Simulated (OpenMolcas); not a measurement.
# A workflow on CoP2H6Br2 (CoBr2(PH3)2), part 2 of 2

OpenMolcas 26.06. Earlier steps stand in the parts before.

### Step 4. The excited states at MC-PDFT[ftPBE](7,5)/ANO-RCC-VDZP (DKH2, RICD fitting, 5 states averaged) (run 6)

step6.input reads:

```
>>> EXPORT MOLCAS_PRINT=2

&GATEWAY
 XBAS
 Co.ANO-RCC-VDZP
 Br.ANO-RCC-VDZP
 P.ANO-RCC-VDZP
 H.ANO-RCC-VDZP
 End of Basis
 ZMAT
 Co1
 Br2 1 2.286807
 Br3 1 2.288708 2 115.28622
 P4 1 2.297753 2 108.59377 3 -122.43188
 H5 4 1.381681 1 122.10781 2 -173.87192
 H6 4 1.380464 5 95.17056 1 131.37247
 H7 4 1.381499 6 95.18942 5 -95.76636
 P8 1 2.297358 2 109.52729 4 -115.40826
 H9 8 1.381547 1 122.52376 2 53.4393
 H10 8 1.381022 9 95.04677 1 132.07329
 H11 8 1.382217 10 94.98731 9 -95.6285
 End of ZMAT
 RICD

&SEWARD
 Relativistic=R02E00

&RASSCF
 FileOrb=$CurrDir/step2.RasOrb
 Spin=4
 Nactel=7 0 0
 Inactive=63
 Ras2=5
 CIRoot=5 5 1
 OrbListing=Nothing

&MCPDFT
 KSDFT=FT:PBE
```

Started as:

```sh
$ export MOLCAS_MEM=1860
$ pymolcas step6.input > step6.log
```

Standard output:

```text
--- Start Module: gateway ---

                                              &GATEWAY

                       available to each process: 1.9 GB of memory, 1 thread

++    Symmetry information:
      ---------------------

                    Character Table for C1

                             E
                    a        1  x, y, xy, Rz, z, xz, Ry, yz, Rx, I
--

++    Basis set information:
      ----------------------

      Basis set label: CO.ANO-RCC...5S4P2D1F.

      Electronic valence basis set:
      ------------------
      Associated Effective Charge  27.000000 au
      Associated Actual Charge     27.000000 au
      Nuclear Model: Point charge

      Shell  nPrim  nBasis  Cartesian Spherical Contaminant
         s      21       5        X
         p      15       4        X
         d      10       2                 X
         f       6       1                 X

      Basis set label: BR.ANO-RCC...5S4P2D.

      Electronic valence basis set:
      ------------------
      Associated Effective Charge  35.000000 au
      Associated Actual Charge     35.000000 au
      Nuclear Model: Point charge

      Shell  nPrim  nBasis  Cartesian Spherical Contaminant
         s      20       5        X
         p      17       4        X
         d      11       2                 X

      Basis set label: P.ANO-RCC...4S3P1D.

      Electronic valence basis set:
      ------------------
      Associated Effective Charge  15.000000 au
      Associated Actual Charge     15.000000 au
      Nuclear Model: Point charge

      Shell  nPrim  nBasis  Cartesian Spherical Contaminant
         s      17       4        X
         p      12       3        X
         d       5       1                 X

      Basis set label: H.ANO-RCC...2S1P.

      Electronic valence basis set:
      ------------------
      Associated Effective Charge   1.000000 au
      Associated Actual Charge      1.000000 au
      Nuclear Model: Point charge

      Shell  nPrim  nBasis  Cartesian Spherical Contaminant
         s       8       2        X
         p       4       1        X

      Basis set label: P.ANO-RCC...4S3P1D.

      Electronic valence basis set:
      ------------------
      Associated Effective Charge  15.000000 au
      Associated Actual Charge     15.000000 au
      Nuclear Model: Point charge

      Shell  nPrim  nBasis  Cartesian Spherical Contaminant
         s      17       4        X
         p      12       3        X
         d       5       1                 X

      Basis set label: H.ANO-RCC...2S1P.

      Electronic valence basis set:
      ------------------
      Associated Effective Charge   1.000000 au
      Associated Actual Charge      1.000000 au
      Nuclear Model: Point charge

      Shell  nPrim  nBasis  Cartesian Spherical Contaminant
         s       8       2        X
         p       4       1        X
--

++    Molecular structure info:
      -------------------------

                    ************************************************
                    **** Cartesian Coordinates / bohr, angstrom ****
                    ************************************************

     Center  Label                x              y              z                     x              y              z
        1      CO1              0.000000       0.000000       0.000000              0.000000       0.000000       0.000000
        2      BR2              0.000000       0.000000       4.321439              0.000000       0.000000       2.286807
        3      BR3              3.910630       0.000000      -1.847396              2.069416       0.000000      -0.977600
[... 7 lines of this table left out ...]
       11      H11             -2.653996      -3.795009      -3.997954             -1.404434      -2.008232      -2.115626

                    ***************************************
                    *    InterNuclear Distances / bohr    *
                    ***************************************

               1 CO1           2 BR2           3 BR3           4 P4            5 H5            6 H6
    1 CO1      0.000000
    2 BR2      4.321439        0.000000
    3 BR3      4.325031        7.303940        0.000000
    4 P4       4.342124        7.035272        7.050311        0.000000
[... 6 lines of this table left out ...]
   11 H11      6.117960        9.521455        7.881707        7.737070        7.661289       10.233272

               7 H7            8 P8            9 H9           10 H10          11 H11
    7 H7       0.000000
    8 P8       7.890562        0.000000
    9 H9       7.997213        2.610745        0.000000
   10 H10     10.432946        2.609753        3.850395        0.000000
   11 H11      8.732743        2.612012        3.855089        3.849499        0.000000

                    *******************************************
                    *    InterNuclear Distances / angstrom    *
                    *******************************************

               1 CO1           2 BR2           3 BR3           4 P4            5 H5            6 H6
    1 CO1      0.000000
    2 BR2      2.286807        0.000000
    3 BR3      2.288708        3.865079        0.000000
    4 P4       2.297753        3.722906        3.730864        0.000000
[... 6 lines of this table left out ...]
   11 H11      3.237485        5.038537        4.170820        4.094281        4.054179        5.415214

[... 83 lines left out ...]
      Nuclear repulsion energy = 1246.34574661
[... 67 lines left out ...]
                                         RASSCF iterations: Energy and convergence statistics
[... 17 lines left out ...]
      Note: transformation to natural orbitals
[... 3 lines left out ...]
      energy=   -7287.240588
[... 5 lines left out ...]
      printout of CI-coefficients larger than  0.05 for root  2
[... 1 line left out ...]
      conf/sym  11111     Coeff  Weight
[... 5 lines left out ...]
      energy=   -7287.224720
[... 4 lines left out ...]
      printout of CI-coefficients larger than  0.05 for root  4
[... 1 line left out ...]
      conf/sym  11111     Coeff  Weight
[... 3 lines left out ...]
      energy=   -7287.213739
[... 5 lines left out ...]
      Natural orbitals and occupation numbers for root  1
[... 5 lines left out ...]
      Natural orbitals and occupation numbers for root  3
[... 5 lines left out ...]
      Natural orbitals and occupation numbers for root  5
[... 6 lines left out ...]
++    Final optimization conditions:
[... 13 lines left out ...]
      Final state energy(ies):
[... 3 lines left out ...]
::    RASSCF root number  2 Total energy:  -7287.22912522
[... 1 line left out ...]
::    RASSCF root number  4 Total energy:  -7287.22328700
[... 1 line left out ...]
      Von Neumann Entropy (Root   1) =  1.51534
[... 140 lines left out ...]
      Von Neumann Entropy (Root   2) =  1.58424
[... 142 lines left out ...]
      Von Neumann Entropy (Root   3) =  1.66184
[... 142 lines left out ...]
      Von Neumann Entropy (Root   4) =  1.50007
[... 140 lines left out ...]
      Von Neumann Entropy (Root   5) =  1.68938
[... 142 lines left out ...]
      Natural orbitals for root   1 are written to the RASORB.1 file
[... 1 line left out ...]
      Natural orbitals for root   3 are written to the RASORB.3 file
[... 1 line left out ...]
      Natural orbitals for root   5 are written to the RASORB.5 file
[... 1 line left out ...]
      Spin density orbitals for root   2 are written to the SPDORB.2 file
[... 1 line left out ...]
      Spin density orbitals for root   4 are written to the SPDORB.4 file
[... 14 lines left out ...]
 ###    WARNING: Deprecation warning: KSDF should be replaced                ###
[... 76 lines left out ...]
++    MC-PDFT RESULTS, STATE 0001
[... 31 lines left out ...]
++    MC-PDFT RESULTS, STATE 0002
[... 17 lines left out ...]
      Exchange energy scaling factor                                          1.000000
      Correlation energy scaling factor                                       1.000000

      Integrated alpha exchange energy                                     -169.725980
      Integrated beta  exchange energy                                     -119.253097
      Integrated  correlation   energy                                       -5.929300

      Nuclear Repulsion energy                                           1246.34574661
      CASSCF contribution energy                                        -6998.33398699
      On-top energy                                                      -294.90837566

      Total MCPDFT energy for state   2                                 -7293.24236265
--

++    MC-PDFT RESULTS, STATE 0003
      ---------------------------

      MCSCF reference energy                                            -7287.22472013

      Integrated total density:                                                133.000
      Integrated alpha density before functional transformation:                68.000
      Integrated  beta density before functional transformation:                65.000
      Integrated alpha density  after functional transformation:                75.796
      Integrated  beta density  after functional transformation:                57.204
      Integrated alpha tau     before functional transformation:                 0.000
      Integrated  beta tau     before functional transformation:                 0.000
      Integrated alpha tau      after functional transformation:                 0.000
      Integrated  beta tau      after functional transformation:                 0.000
      NOTE:
      Densities after transformation are intermediate quantities
      and should not be interpreted as real spin densities

      Exchange energy scaling factor                                          1.000000
      Correlation energy scaling factor                                       1.000000

      Integrated alpha exchange energy                                     -169.699380
      Integrated beta  exchange energy                                     -119.282814
      Integrated  correlation   energy                                       -5.930627

      Nuclear Repulsion energy                                           1246.34574661
      CASSCF contribution energy                                        -6998.31943269
      On-top energy                                                      -294.91282169

      Total MCPDFT energy for state   3                                 -7293.23225437
--

++    MC-PDFT RESULTS, STATE 0004
      ---------------------------

      MCSCF reference energy                                            -7287.22328700

      Integrated total density:                                                133.000
      Integrated alpha density before functional transformation:                68.000
      Integrated  beta density before functional transformation:                65.000
      Integrated alpha density  after functional transformation:                75.851
      Integrated  beta density  after functional transformation:                57.149
      Integrated alpha tau     before functional transformation:                 0.000
      Integrated  beta tau     before functional transformation:                 0.000
      Integrated alpha tau      after functional transformation:                 0.000
      Integrated  beta tau      after functional transformation:                 0.000
      NOTE:
      Densities after transformation are intermediate quantities
      and should not be interpreted as real spin densities

      Exchange energy scaling factor                                          1.000000
      Correlation energy scaling factor                                       1.000000

      Integrated alpha exchange energy                                     -169.764496
      Integrated beta  exchange energy                                     -119.244739
      Integrated  correlation   energy                                       -5.927826

      Nuclear Repulsion energy                                           1246.34574661
      CASSCF contribution energy                                        -6998.30603336
      On-top energy                                                      -294.93706151

      Total MCPDFT energy for state   4                                 -7293.24309487
--

++    MC-PDFT RESULTS, STATE 0005
      ---------------------------

      MCSCF reference energy                                            -7287.21373865

      Integrated total density:                                                133.000
      Integrated alpha density before functional transformation:                68.000
      Integrated  beta density before functional transformation:                65.000
      Integrated alpha density  after functional transformation:                75.790
      Integrated  beta density  after functional transformation:                57.210
      Integrated alpha tau     before functional transformation:                 0.000
      Integrated  beta tau     before functional transformation:                 0.000
      Integrated alpha tau      after functional transformation:                 0.000
      Integrated  beta tau      after functional transformation:                 0.000
      NOTE:
      Densities after transformation are intermediate quantities
      and should not be interpreted as real spin densities

      Exchange energy scaling factor                                          1.000000
      Correlation energy scaling factor                                       1.000000

      Integrated alpha exchange energy                                     -169.693845
      Integrated beta  exchange energy                                     -119.296791
      Integrated  correlation   energy                                       -5.930962

      Nuclear Repulsion energy                                           1246.34574661
      CASSCF contribution energy                                        -6998.29467912
      On-top energy                                                      -294.92159815

      Total MCPDFT energy for state   5                                 -7293.21627727
--

::    MCPDFT root number  1 Total energy:  -7293.26208687
::    MCPDFT root number  2 Total energy:  -7293.24236265
::    MCPDFT root number  3 Total energy:  -7293.23225437
::    MCPDFT root number  4 Total energy:  -7293.24309487
::    MCPDFT root number  5 Total energy:  -7293.21627727

--- Stop Module: mcpdft /rc=_RC_ALL_IS_WELL_ ---
--- Module mcpdft spent 14 seconds ---

.##################.
.# Happy landing! #.
.##################.

    Timing: Wall=38.60 User=36.88 System=1.71
```

Wall time 39 s (1 thread of Intel Xeon 6975P-C (Granite Rapids), shared host); peak memory 0.27 GiB.

The roots found:

| excited state | energy (eV) |
| --- | --- |
| 1 | 0.537 |
| 2 | 0.812 |
| 3 | 0.517 |
| 4 | 1.247 |

Runs 7 to 9 aren't shown in full; the table further down has their settings and results.

### Step 5. A single-point energy at SC-NEVPT2(7,5)/ANO-RCC-VDZP (DKH2, RICD fitting, pt2 variant SC-NEVPT2) (run 10)

step10.inp reads:

```
* Br2CoH6P2 NEVPT2

&GATEWAY
 XBAS
 Co.ANO-RCC-VDZP
 Br.ANO-RCC-VDZP
 P.ANO-RCC-VDZP
 H.ANO-RCC-VDZP
 End of Basis
 ZMAT
 Co1
 Br2 1 2.286807
 Br3 1 2.288708 2 115.28622
 P4 1 2.297753 2 108.59377 3 -122.43188
 H5 4 1.381681 1 122.10781 2 -173.87192
 H6 4 1.380464 5 95.17056 1 131.37247
 H7 4 1.381499 6 95.18942 5 -95.76636
 P8 1 2.297358 2 109.52729 4 -115.40826
 H9 8 1.381547 1 122.52376 2 53.4393
 H10 8 1.381022 9 95.04677 1 132.07329
 H11 8 1.382217 10 94.98731 9 -95.6285
 End of ZMAT
 RICD

&SEWARD
 Relativistic = R02E00

&RASSCF
 FileOrb = $CurrDir/step2.RasOrb
 Spin = 4
 Nactel = 7 0 0
 Inactive = 63
 Ras2 = 5
 OrbListing = Nothing

&CASPT2
 SC-NEVPT2
```

Started as:

```sh
$ export MOLCAS_MEM=1860
$ pymolcas step10.inp > step10.log
```

Standard output (excerpt; [...] marks lines left out):

```text
--- Start Module: gateway ---
[...]
--- Stop Module: gateway /rc=_RC_ALL_IS_WELL_ ---
[...]
      Basis functions          154
[...]
--- Start Module: rasscf ---
[...]
      Number of active orbitals                  5
[...]
      Spin quantum number                      1.5
[...]
      Active orbitals                            5
[...]
      Number of CSFs                            10
[...]
      Number of root(s) required                 1
[...]
      Convergence after 17 iterations
[...]
      printout of CI-coefficients larger than  0.05 for root  1
      energy=   -7287.242978
      conf/sym  11111     Coeff  Weight
             1  22uuu   0.99521 0.99045
             9  uu2u2  -0.09775 0.00955
      Natural orbitals and occupation numbers for root  1
      sym 1:   1.990445   1.990445   1.009555   1.000000   1.009555
      ************************************************************************************************************************
      *                                                    Final results                                                     *
[...]
::    RASSCF root number  1 Total energy:  -7287.24297833
[...]
      Total electronic charge=  133.000000
      Total            charge=   -0.000000
[...]
      Dipole Moment (debye):
      Origin of the operator (angstrom)=    0.2889    0.0006    0.1787
                   X= -8.0284E+00               Y=  1.2208E-02               Z= -5.1295E+00           Total=  9.5271E+00
      Quadrupole Moment (debye*angstrom):
[...]
--- Stop Module: rasscf /rc=_RC_ALL_IS_WELL_ ---
[...]
--- Start Module: caspt2 ---
[...]
      E2 (Variational):          -0.7336769101
[...]
      E2 (Variational):          -0.7336234301
      Total energy:           -7287.9766017652
[...]
      Reference weight:           0.77443
[...]
::    SC-NEVPT2 Root  1     Total energy:  -7287.97660177
[...]
--- Stop Module: caspt2 /rc=_RC_ALL_IS_WELL_ ---
[...]
```

Run time: 40 s. Hardware: 1 thread of Intel Xeon 6975P-C (Granite Rapids), shared host; peak memory 0.28 GiB.

### Step 6. Overview of the runs

| run | level | integral approximation | task | partner | energy (Eh) | dipole moment (D) of the reference | wall time |
| --- | --- | --- | --- | --- | --- | --- | --- |
| 1 | ROHF/ANO-RCC-MB (DKH2) | none | energy | base | -7286.924690 | 10.35 | 48 s |
| 2 | CASSCF(7,5)/ANO-RCC-VDZP (DKH2, RICD fitting, 5 states averaged) | RICD | excited | base | -7287.240588 | 9.51 | 61 s |
| 3 | CASSCF(7,5)/ANO-RCC-VDZP (DKH2, RICD fitting, multiplet size 4, 5 states averaged) | RICD | magnetism | base | -7287.240588 | – | 26 s |
| 4 | CASPT2(7,5)/ANO-RCC-VDZP (DKH2, RICD fitting, ipea shift 0.25 Eh, multiplet size 4, pt2 variant XMS, 5 states averaged) | RICD | magnetism | base | -7288.021590 | – | 50 s |
| 5 | SC-NEVPT2(7,5)/ANO-RCC-VDZP (DKH2, RICD fitting, pt2 variant QD-SC-NEVPT2, 5 states averaged) | RICD | excited | base | -7287.976104 | 9.51 | 44 s |
| 6 | MC-PDFT[ftPBE](7,5)/ANO-RCC-VDZP (DKH2, RICD fitting, 5 states averaged) | RICD | excited | base | -7293.262087 | 9.51 | 39 s |
| 7 | CASPT2(7,5)/ANO-RCC-VDZP (DKH2, RICD fitting, ipea shift 0.25 Eh, pt2 variant SS) | RICD | energy | other spin | -7287.948785 | 9.03 | 79 s |
| 8 | SC-NEVPT2(7,5)/ANO-RCC-VDZP (DKH2, RICD fitting, pt2 variant SC-NEVPT2) | RICD | energy | other spin | -7287.920210 | 9.03 | 76 s |
| 9 | CASPT2(7,5)/ANO-RCC-VDZP (DKH2, RICD fitting, ipea shift 0.25 Eh, pt2 variant SS) | RICD | energy | base | -7288.014248 | 9.53 | 41 s |
| 10 | SC-NEVPT2(7,5)/ANO-RCC-VDZP (DKH2, RICD fitting, pt2 variant SC-NEVPT2) | RICD | energy | base | -7287.976602 | 9.53 | 40 s |

### Step 7. Results

What follows sums up all 2 parts.

```
                                                                     quantity           value
                            run 10, SC-NEVPT2(7,5)/ANO-RCC-VDZP: total energy  -7287.97660 Eh
          run 10, SC-NEVPT2(7,5)/ANO-RCC-VDZP: dipole moment (CASSCF density)          9.53 D
   vertical energy of the doublet above the quartet, CASPT2(7,5)/ANO-RCC-VDZP        1.781 eV
vertical energy of the doublet above the quartet, SC-NEVPT2(7,5)/ANO-RCC-VDZP        1.534 eV
```

In words: At CASPT2(7,5)/ANO-RCC-VDZP: at this shape the doublet lies 1.78 eV (41 kcal/mol) above the quartet. At SC-NEVPT2(7,5)/ANO-RCC-VDZP: at this shape the doublet lies 1.53 eV (35 kcal/mol) above the quartet. In run 1 the basis is minimal, so the values are rough. All runs together took 8.4 min, the longest 79 s.
